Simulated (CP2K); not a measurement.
**B3LYP/6-31G(d) (spherical functions) run of C3H4AlF (SMILES C#[C][Al]([CH3])[F])**

Aim: the energy change on altering one bond length of C3H4AlF at B3LYP/6-31G* (spherical functions), from 2 runs. 

The calculation is run with CP2K 2026.2.

4 further runs of the same task are left out: 2 that didn't finish, 2 set aside as unsound or not needed.

## (1) Starting point

The species is C3H4AlF (9 atoms), meant as a singlet with charge 0. SMILES: `C#[C][Al]([CH3])[F]`. The shape is that of a PBE0-D4/def2-TZVP optimisation.

Bond lengths: C1–C2 1.210 Å, C2–Al3 1.900 Å, Al3–C4 1.931 Å, Al3–F5 1.650 Å, C1–H6 1.067 Å, C4–H7 1.094 Å, C4–H8 1.094 Å, C4–H9 1.092 Å. Some angles: C1–C2–Al3 177.8°, C2–Al3–C4 124.6°, C2–Al3–F5 116.1°, C4–Al3–F5 119.2°, C2–C1–H6 179.6°, Al3–C4–H7 110.8°, Al3–C4–H8 110.9°, Al3–C4–H9 112.0°, H7–C4–H8 106.6°, H7–C4–H9 108.1°.

## (2) The energy at B3LYP/6-31G(d) (spherical functions)

calc.inp

```
&GLOBAL
  PROJECT calc
  RUN_TYPE ENERGY
  PRINT_LEVEL MEDIUM
&END

&FORCE_EVAL
  METHOD Quickstep
  &DFT
    BASIS_SET_FILE_NAME ./6_31gs.basis
    POTENTIAL_FILE_NAME POTENTIAL
    CHARGE 0
    MULTIPLICITY 1
    &QS
      METHOD GAPW
      EPS_DEFAULT 1.0E-10
    &END
    &MGRID
      CUTOFF 280
      REL_CUTOFF 50
      NGRIDS 4
    &END
    &POISSON
      PERIODIC NONE
      POISSON_SOLVER MULTIPOLE
    &END
    &SCF
      SCF_GUESS ATOMIC
      EPS_SCF 1.0E-07
      MAX_SCF 80
      ADDED_MOS 10
      &DIAGONALIZATION
        ALGORITHM STANDARD
      &END
      &MIXING
        METHOD DIRECT_P_MIXING
        ALPHA 0.4
      &END
    &END
    &XC
      &XC_FUNCTIONAL
        &HYB_GGA_XC_B3LYP
        &END
      &END
      &HF
        FRACTION 0.2
        &SCREENING
          EPS_SCHWARZ 1.0E-10
          SCREEN_ON_INITIAL_P F
        &END
        &INTERACTION_POTENTIAL
          POTENTIAL_TYPE COULOMB
        &END
        &MEMORY
          MAX_MEMORY 1050
        &END
      &END
    &END
    &PRINT
      &MOMENTS
        PERIODIC F
        REFERENCE COM
        MAX_MOMENT 1
      &END
      &MO ON
        ENERGIES T
        OCCUPATION_NUMBERS T
        NDIGITS 6
        &EACH
          QS_SCF 0
        &END
        ADD_LAST NUMERIC
      &END
      &LOWDIN ON
      &END
      &HIRSHFELD OFF
      &END
    &END
  &END
  &SUBSYS
    &CELL
      ABC [angstrom] 9.4 13.2 10.2
      PERIODIC NONE
    &END
    &COORD
      UNIT bohr
      C      0.4059132     5.2343524     0.6504437
      C      0.5773113     3.0827102    -0.1039349
      Al     0.7683626    -0.3369382    -1.1841024
      C     -0.8284559    -3.1411028     0.5179739
      F      2.4305657    -0.8698409    -3.7669801
      H      0.2630499     7.1359838     1.3046669
      H     -2.1913264    -4.0759503    -0.7248989
      H      0.5648391    -4.5727593     1.0501208
      H     -1.8228298    -2.5437603     2.2247746
    &END
    &TOPOLOGY
      &CENTER_COORDINATES
      &END
    &END
    &KIND C
      BASIS_SET 6-31Gs
      POTENTIAL ALL
      LEBEDEV_GRID 194
      RADIAL_GRID 100
    &END
    &KIND Al
      BASIS_SET 6-31Gs
      POTENTIAL ALL
      LEBEDEV_GRID 194
      RADIAL_GRID 100
    &END
    &KIND F
      BASIS_SET 6-31Gs
      POTENTIAL ALL
      LEBEDEV_GRID 194
      RADIAL_GRID 100
    &END
    &KIND H
      BASIS_SET 6-31Gs
      POTENTIAL ALL
      LEBEDEV_GRID 194
      RADIAL_GRID 100
    &END
  &END
&END
```

Run with:

```sh
$ OMP_NUM_THREADS=1 cp2k.psmp -i calc.inp -o calc.out
```

Output, shortened:

```text
CP2K| version string:                                       CP2K version 2026.2
[...]
 GLOBAL| Method name                                                        CP2K
[...]
 GLOBAL| Run type                                                         ENERGY
[...]
 DFT| Spin restricted Kohn-Sham (RKS) calculation                            RKS
 DFT| Multiplicity                                                             1
[...]
 DFT| Charge                                                                   0
[...]
 FUNCTIONAL| HYB_GGA_XC_B3LYP:
[...]
 QS| Method:                                                                GAPW
[...]
 QS| Density cutoff [a.u.]:                                                140.0
[...]
 QS| Relative density cutoff [a.u.]:                                        25.0
[...]
                             - Atoms:                                          9
[...]
                             - Spherical basis functions:                     82
[...]
 Number of electrons:                                                         44
[...]
     1 P_Mix/Diag. 0.40E+00    5.7     0.59621959      -459.4431393912 -4.59E+02
[...]
    15 DIIS/Diag.  0.19E-06    1.9     0.00000007      -459.0239786113  2.27E-13
  *** SCF run converged in    15 steps ***
[...]
  Overlap energy of the core charge distribution:               0.00006025085425
  Self energy of the core charge distribution:               -303.48579162139697
  Core Hamiltonian energy:                                   -157.59149569013820
  Hartree energy:                                              85.73998447457683
  Exchange-correlation energy:                                -12.55438647567163
  Hartree-Fock Exchange energy:                                -9.04999811881995
[...]
                     Mulliken Population Analysis
 #  Atom  Element  Kind  Atomic population                           Net charge
       1     C        1          6.193527                             -0.193527
       2     C        1          6.061090                             -0.061090
       3     Al       2         12.308035                              0.691965
       4     C        1          6.710811                             -0.710811
       5     F        3          9.450459                             -0.450459
       6     H        4          0.805022                              0.194978
       7     H        4          0.823759                              0.176241
       8     H        4          0.824180                              0.175820
       9     H        4          0.823117                              0.176883
 # Total charge                             44.000000                 -0.000000
[...]
  Dipole moment [Debye]
    X= -0.1031366E+01 Y=  0.2390696E+00 Z=  0.1570165E+01  Total=      1.8937500
 ENERGY| Total FORCE_EVAL ( QS ) energy [hartree]           -459.023978611269797
[...]
```

It took 33 s on 1 thread of Arm Neoverse V1, shared host; peak memory 0.69 GiB.

## (3) The distorted shape

molecule.xyz

```xyz
9

C     -0.375022     3.375962     0.118927
C     -0.284322     2.237362    -0.280273
Al    -0.183222     0.427762    -0.851873
C     -1.028222    -1.056138     0.048827
F      0.696378     0.145762    -2.218673
H     -0.450622     4.382262     0.465127
H     -1.749422    -1.550838    -0.608873
H      0.298900    -2.419800     0.555700
H     -1.554422    -0.740038     0.952027
```

gas.inp

```
&GLOBAL
  PROJECT gas
  RUN_TYPE ENERGY
  PRINT_LEVEL MEDIUM
&END GLOBAL

&FORCE_EVAL
  METHOD QS
  &DFT
    BASIS_SET_FILE_NAME ./6_31gs.basis
    POTENTIAL_FILE_NAME POTENTIAL
    CHARGE 0
    MULTIPLICITY 1
    &QS
      METHOD GAPW
      EPS_DEFAULT 1.0E-10
    &END QS
    # real-space grids
    &MGRID
      CUTOFF 280
      REL_CUTOFF 50
      NGRIDS 4
    &END MGRID
    &POISSON
      PERIODIC NONE
      POISSON_SOLVER MULTIPOLE
    &END POISSON
    &SCF
      SCF_GUESS ATOMIC
      EPS_SCF 1.0E-07
      MAX_SCF 80
      ADDED_MOS 3
      &DIAGONALIZATION
        ALGORITHM STANDARD
      &END DIAGONALIZATION
      &MIXING
        METHOD DIRECT_P_MIXING
        ALPHA 0.4
      &END MIXING
    &END SCF
    # exchange and correlation
    &XC
      &XC_FUNCTIONAL
        &HYB_GGA_XC_B3LYP
        &END HYB_GGA_XC_B3LYP
      &END XC_FUNCTIONAL
      &HF
        FRACTION 0.2
        &SCREENING
          EPS_SCHWARZ 1.0E-10
          SCREEN_ON_INITIAL_P F
        &END SCREENING
        &INTERACTION_POTENTIAL
          POTENTIAL_TYPE COULOMB
        &END INTERACTION_POTENTIAL
        &MEMORY
          MAX_MEMORY 1050
        &END MEMORY
      &END HF
    &END XC
    # extra output
    &PRINT
      &MOMENTS
        PERIODIC F
        REFERENCE COM
        MAX_MOMENT 1
      &END MOMENTS
      &MO ON
        ENERGIES T
        OCCUPATION_NUMBERS T
        NDIGITS 6
        &EACH
          QS_SCF 0
        &END EACH
        ADD_LAST NUMERIC
      &END MO
      &LOWDIN ON
      &END LOWDIN
      &HIRSHFELD OFF
      &END HIRSHFELD
    &END PRINT
  &END DFT
  # structure
  &SUBSYS
    &CELL
      ABC [angstrom] 9.4 13.8 10.2
      PERIODIC NONE
    &END CELL
    &TOPOLOGY
      COORD_FILE_NAME molecule.xyz
      COORD_FILE_FORMAT XYZ
      &CENTER_COORDINATES
      &END CENTER_COORDINATES
    &END TOPOLOGY
    &KIND C
      BASIS_SET 6-31Gs
      POTENTIAL ALL
      LEBEDEV_GRID 194
      RADIAL_GRID 100
    &END KIND
    &KIND Al
      BASIS_SET 6-31Gs
      POTENTIAL ALL
      LEBEDEV_GRID 194
      RADIAL_GRID 100
    &END KIND
    &KIND F
      BASIS_SET 6-31Gs
      POTENTIAL ALL
      LEBEDEV_GRID 194
      RADIAL_GRID 100
    &END KIND
    &KIND H
      BASIS_SET 6-31Gs
      POTENTIAL ALL
      LEBEDEV_GRID 194
      RADIAL_GRID 100
    &END KIND
  &END SUBSYS
&END FORCE_EVAL
```

Run with:

```sh
$ OMP_NUM_THREADS=1 cp2k.psmp gas.inp > gas.out
```

Output, shortened:

```text
CP2K| version string:                                       CP2K version 2026.2
[...]
 GLOBAL| Method name                                                        CP2K
[...]
 GLOBAL| Run type                                                         ENERGY
[...]
 DFT| Spin restricted Kohn-Sham (RKS) calculation                            RKS
 DFT| Multiplicity                                                             1
[...]
 DFT| Charge                                                                   0
[...]
 FUNCTIONAL| HYB_GGA_XC_B3LYP:
[...]
 QS| Method:                                                                GAPW
[...]
 QS| Density cutoff [a.u.]:                                                140.0
[...]
 QS| Relative density cutoff [a.u.]:                                        25.0
[...]
                             - Atoms:                                          9
[...]
                             - Spherical basis functions:                     82
[...]
 Number of electrons:                                                         44
[...]
     1 P_Mix/Diag. 0.40E+00    5.7     0.57614910      -459.2162691650 -4.59E+02
[...]
    19 DIIS/Diag.  0.24E-06    1.9     0.00000006      -458.9008843748 -5.12E-13
  *** SCF run converged in    19 steps ***
[...]
  Overlap energy of the core charge distribution:               0.00005945985887
  Self energy of the core charge distribution:               -303.48579162139697
  Core Hamiltonian energy:                                   -157.93904868695569
  Hartree energy:                                              86.08193778686589
  Exchange-correlation energy:                                -12.42671388568767
  Hartree-Fock Exchange energy:                                -9.01103454841378
[...]
  Dipole moment [Debye]
    X= -0.1686229E+01 Y=  0.9575455E+00 Z=  0.1374304E+01  Total=      2.3767563
 ENERGY| Total FORCE_EVAL ( QS ) energy [hartree]           -458.900884374760267
[...]
```

Run time: 42 s. Hardware: 1 thread of Arm Neoverse V1, shared host; peak memory 0.72 GiB.

## (4) Summary of results

Level: B3LYP/6-31G* (spherical functions).

| quantity | value |
| --- | --- |
| first shape: total energy | -459.02398 Eh |
| first shape: dipole moment | 1.89 D |
| first shape: HOMO energy | -7.67 eV |
| first shape: LUMO energy | -1.10 eV |
| first shape: HOMO–LUMO gap | 6.57 eV |
| distorted shape: total energy | -458.90088 Eh |
| distorted shape: dipole moment | 2.38 D |
| distorted shape: HOMO energy | -7.70 eV |
| distorted shape: LUMO energy | -2.38 eV |
| distorted shape: HOMO–LUMO gap | 5.32 eV |
| energy change with the C4–H8 bond stretched from 1.094 to 1.969 Å | 3.350 eV |

In words: With the C4–H8 bond stretched from 1.094 to 1.969 Å the energy rises by 3.35 eV (77 kcal/mol). The first shape isn't relaxed at this level, so the change isn't measured from a minimum.
